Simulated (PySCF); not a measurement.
# RhH4 at other levels of theory

Starting from one script, swap the method and compare what comes out for RhH4.

Method: each script names its method and basis; program: PySCF 2.14.0.

4 further runs of the same task are left out: 1 for a known fault of the program, 3 that didn't finish.

### 1 Where the work starts

RhH4: 5 atoms, charge 0, spin multiplicity 2.

Bond lengths: Rh1–H2 1.589 Å, Rh1–H3 1.589 Å, Rh1–H4 1.496 Å, Rh1–H5 1.496 Å. Angles: H2–Rh1–H3 133.0°, H2–Rh1–H4 73.1°, H2–Rh1–H5 73.1°, H3–Rh1–H4 73.1°, H3–Rh1–H5 73.1°, H4–Rh1–H5 86.7°.

Coordinates:

```xyz
5

Rh    0.0000    0.0000   -0.0325
H     0.0000    1.4568    0.6016
H     0.0000   -1.4568    0.6016
H     1.0273    0.0000    1.0555
H    -1.0273    0.0000    1.0555
```

### 2 The run that the others are compared with

The input, input.py:

```python
from pyscf import gto, scf
from pyscf.hessian import thermo

mol = gto.M(
    atom='Rh 0 0 -0.0325; H 0 1.4568 0.6016; H 0 -1.4568 0.6016; H 1.0273 0 1.0555; H -1.0273 0 1.0555',
    basis='lanl2dz',
    ecp={'Rh': 'lanl2dz'},
    charge=0,
    spin=1,
    verbose=4,
)
mf = scf.UHF(mol)
mf.kernel()
hess = mf.Hessian().kernel()
print('wavenumber (cm^-1) =', thermo.harmonic_analysis(mol, hess)['freq_wavenumber'].round(1))
mf.dip_moment()
print('orbital energies (hartree):', [e[max(0, n-3):n+3].round(4) for e, n in zip(mf.mo_energy, mol.nelec)])
```

Run with:

```
$ OMP_NUM_THREADS=1 python input.py
```

The log of the run:

```text
PySCF version 2.14.0

[INPUT] verbose = 4
[INPUT] num. atoms = 5
[INPUT] num. electrons = 21
[INPUT] charge = 0
[INPUT] spin (= nelec alpha-beta = 2S) = 1
[INPUT] symmetry False subgroup None
[INPUT] Mole.unit = angstrom
[INPUT] Symbol           X                Y                Z      unit          X                Y                Z       unit  Magmom
[INPUT]  1 Rh     0.000000000000   0.000000000000  -0.032500000000 AA    0.000000000000   0.000000000000  -0.061416099048 Bohr   0.0
[INPUT]  2 H      0.000000000000   1.456800000000   0.601600000000 AA    0.000000000000   2.752953018266   1.136859236538 Bohr   0.0
[INPUT]  3 H      0.000000000000  -1.456800000000   0.601600000000 AA    0.000000000000  -2.752953018266   1.136859236538 Bohr   0.0
[INPUT]  4 H      1.027300000000   0.000000000000   1.055500000000 AA    1.941315647766   0.000000000000   1.994605924478 Bohr   0.0
[INPUT]  5 H     -1.027300000000   0.000000000000   1.055500000000 AA   -1.941315647766   0.000000000000   1.994605924478 Bohr   0.0

nuclear repulsion = 24.9379144097269
number of shells = 15
number of NR pGTOs = 59
number of NR cGTOs = 30
basis = lanl2dz
ecp = {'Rh': 'lanl2dz'}

******** <class 'pyscf.scf.uhf.UHF'> ********
method = UHF
initial guess = minao
damping factor = 0
level_shift factor = 0
DIIS = <class 'pyscf.scf.diis.CDIIS'>
diis_start_cycle = 1
diis_space = 8
diis_damp = 0
SCF conv_tol = 1e-09
SCF conv_tol_grad = None
SCF max_cycles = 50
direct_scf = True
direct_scf_tol = 1e-13
number electrons alpha = 11  beta = 10
Set gradient conv threshold to 3.16228e-05
init E= -109.375317650171
[... the frontier-level lines of each cycle are left out ...]

cycle= 1 E= -102.74670374888  delta_E= 6.63  |g|= 2.73  |ddm|= 4.57
cycle= 2 E= -107.847448308904  delta_E= -5.1  |g|= 1.77  |ddm|= 5.05
cycle= 3 E= -110.639375994037  delta_E= -2.79  |g|= 0.54  |ddm|= 2.05
cycle= 4 E= -110.788871977654  delta_E= -0.149  |g|= 0.211  |ddm|= 0.339
cycle= 5 E= -110.817684398518  delta_E= -0.0288  |g|= 0.0215  |ddm|= 0.188
cycle= 6 E= -110.818542353101  delta_E= -0.000858  |g|= 0.00969  |ddm|= 0.0373
cycle= 7 E= -110.818885612222  delta_E= -0.000343  |g|= 0.00563  |ddm|= 0.0307
cycle= 8 E= -110.81903629795  delta_E= -0.000151  |g|= 0.00436  |ddm|= 0.0198
cycle= 9 E= -110.819238831431  delta_E= -0.000203  |g|= 0.00342  |ddm|= 0.0334
cycle= 10 E= -110.819434912058  delta_E= -0.000196  |g|= 0.00219  |ddm|= 0.0513
cycle= 11 E= -110.819493215134  delta_E= -5.83e-05  |g|= 0.00154  |ddm|= 0.027
cycle= 12 E= -110.819516025025  delta_E= -2.28e-05  |g|= 0.00122  |ddm|= 0.0125
cycle= 13 E= -110.819538640262  delta_E= -2.26e-05  |g|= 0.000673  |ddm|= 0.0166
cycle= 14 E= -110.819546018278  delta_E= -7.38e-06  |g|= 0.000225  |ddm|= 0.0132
cycle= 15 E= -110.819546391153  delta_E= -3.73e-07  |g|= 9.93e-05  |ddm|= 0.0024
cycle= 16 E= -110.819546421629  delta_E= -3.05e-08  |g|= 2.48e-05  |ddm|= 0.000819
cycle= 17 E= -110.819546423644  delta_E= -2.01e-09  |g|= 7.57e-06  |ddm|= 0.000155
cycle= 18 E= -110.81954642377  delta_E= -1.25e-10  |g|= 1.44e-06  |ddm|= 3.06e-05
Extra cycle  E= -110.819546423774  delta_E= -4.63e-12  |g|= 8.34e-07  |ddm|= 3.08e-06
converged SCF energy = -110.819546423774  <S^2> = 0.8020993  2S+1 = 2.0514378
wavenumber (cm^-1) = [   0. +169.2j  564.8  +0.j   736.8  +0.j   791.9  +0.j   948.1  +0.j
 1786.1  +0.j  2056.3  +0.j  2315.5  +0.j  2353.1  +0.j ]
Dipole moment(X, Y, Z, Debye): -0.00000, -0.00000, -2.60343
orbital energies (hartree): [array([-0.4749, -0.4704, -0.3318,  0.0163,  0.0182,  0.0893]), array([-0.4635, -0.4552, -0.4285,  0.0188,  0.0249,  0.0292])]
```

Run time: 4.8 s. Hardware: 1 thread of Arm Neoverse N1, shared host; peak memory 0.12 GiB.

It gives: E(SCF) = -110.819546 Eh, ⟨S²⟩ = 0.802, μ = 2.60 D.

No search for the lowest state was made; open d or f shells can end in a higher solution.

### 3 MP2

Variant 1 changes step after the SCF: frequency → mp2.

Changes to input.py since step 2:

```diff
@@ -1,3 +1,2 @@
-from pyscf import gto, scf
-from pyscf.hessian import thermo
+from pyscf import gto, scf, mp
 
@@ -13,4 +12,3 @@
 mf.kernel()
-hess = mf.Hessian().kernel()
-print('wavenumber (cm^-1) =', thermo.harmonic_analysis(mol, hess)['freq_wavenumber'].round(1))
+mp.MP2(mf).kernel()
 mf.dip_moment()
```

Run with:

```
$ OMP_NUM_THREADS=1 python input.py
```

The log of the run:

```text
[... 39 set-up lines left out, the same as in an earlier log ...]
init E= -109.375317650171
[... the frontier-level lines of each cycle are left out ...]

cycle= 1 E= -102.74670374888  delta_E= 6.63  |g|= 2.73  |ddm|= 4.57
cycle= 2 E= -107.847448308904  delta_E= -5.1  |g|= 1.77  |ddm|= 5.05
cycle= 3 E= -110.639375994037  delta_E= -2.79  |g|= 0.54  |ddm|= 2.05
cycle= 4 E= -110.788871977654  delta_E= -0.149  |g|= 0.211  |ddm|= 0.339
cycle= 5 E= -110.817684398518  delta_E= -0.0288  |g|= 0.0215  |ddm|= 0.188
cycle= 6 E= -110.818542353101  delta_E= -0.000858  |g|= 0.00969  |ddm|= 0.0373
cycle= 7 E= -110.818885612222  delta_E= -0.000343  |g|= 0.00563  |ddm|= 0.0307
cycle= 8 E= -110.81903629795  delta_E= -0.000151  |g|= 0.00436  |ddm|= 0.0198
cycle= 9 E= -110.819238831431  delta_E= -0.000203  |g|= 0.00342  |ddm|= 0.0334
cycle= 10 E= -110.819434912058  delta_E= -0.000196  |g|= 0.00219  |ddm|= 0.0513
cycle= 11 E= -110.819493215134  delta_E= -5.83e-05  |g|= 0.00154  |ddm|= 0.027
cycle= 12 E= -110.819516025025  delta_E= -2.28e-05  |g|= 0.00122  |ddm|= 0.0125
cycle= 13 E= -110.819538640262  delta_E= -2.26e-05  |g|= 0.000673  |ddm|= 0.0166
cycle= 14 E= -110.819546018278  delta_E= -7.38e-06  |g|= 0.000225  |ddm|= 0.0132
cycle= 15 E= -110.819546391153  delta_E= -3.73e-07  |g|= 9.93e-05  |ddm|= 0.0024
cycle= 16 E= -110.819546421629  delta_E= -3.05e-08  |g|= 2.48e-05  |ddm|= 0.000819
cycle= 17 E= -110.819546423644  delta_E= -2.01e-09  |g|= 7.57e-06  |ddm|= 0.000155
cycle= 18 E= -110.81954642377  delta_E= -1.25e-10  |g|= 1.44e-06  |ddm|= 3.06e-05
Extra cycle  E= -110.819546423774  delta_E= -4.63e-12  |g|= 8.34e-07  |ddm|= 3.08e-06
converged SCF energy = -110.819546423774  <S^2> = 0.8020993  2S+1 = 2.0514378

******** <class 'pyscf.mp.ump2.UMP2'> ********
nocc = (np.int64(11), np.int64(10)), nmo = (30, 30)
E(UMP2) = -111.021284378922  E_corr = -0.201737955147801
E(SCS-UMP2) = -111.01509720023  E_corr = -0.195550776455931
E_corr(same-spin) = -0.0536939650631891
E_corr(oppo-spin) = -0.148043990084612
Dipole moment(X, Y, Z, Debye): -0.00000, -0.00000, -2.60343
orbital energies (hartree): [array([-0.4749, -0.4704, -0.3318,  0.0163,  0.0182,  0.0893]), array([-0.4635, -0.4552, -0.4285,  0.0188,  0.0249,  0.0292])]
```

Wall time 1.3 s (1 thread of Arm Neoverse N1, shared host).

Result: E(SCF) = -110.819546 Eh (no change), E(MP2) − E(SCF) = -0.20174 Eh, ⟨S²⟩ = 0.802, μ = 2.60 D (of the SCF density).

(Continued in part 2 of 2.)
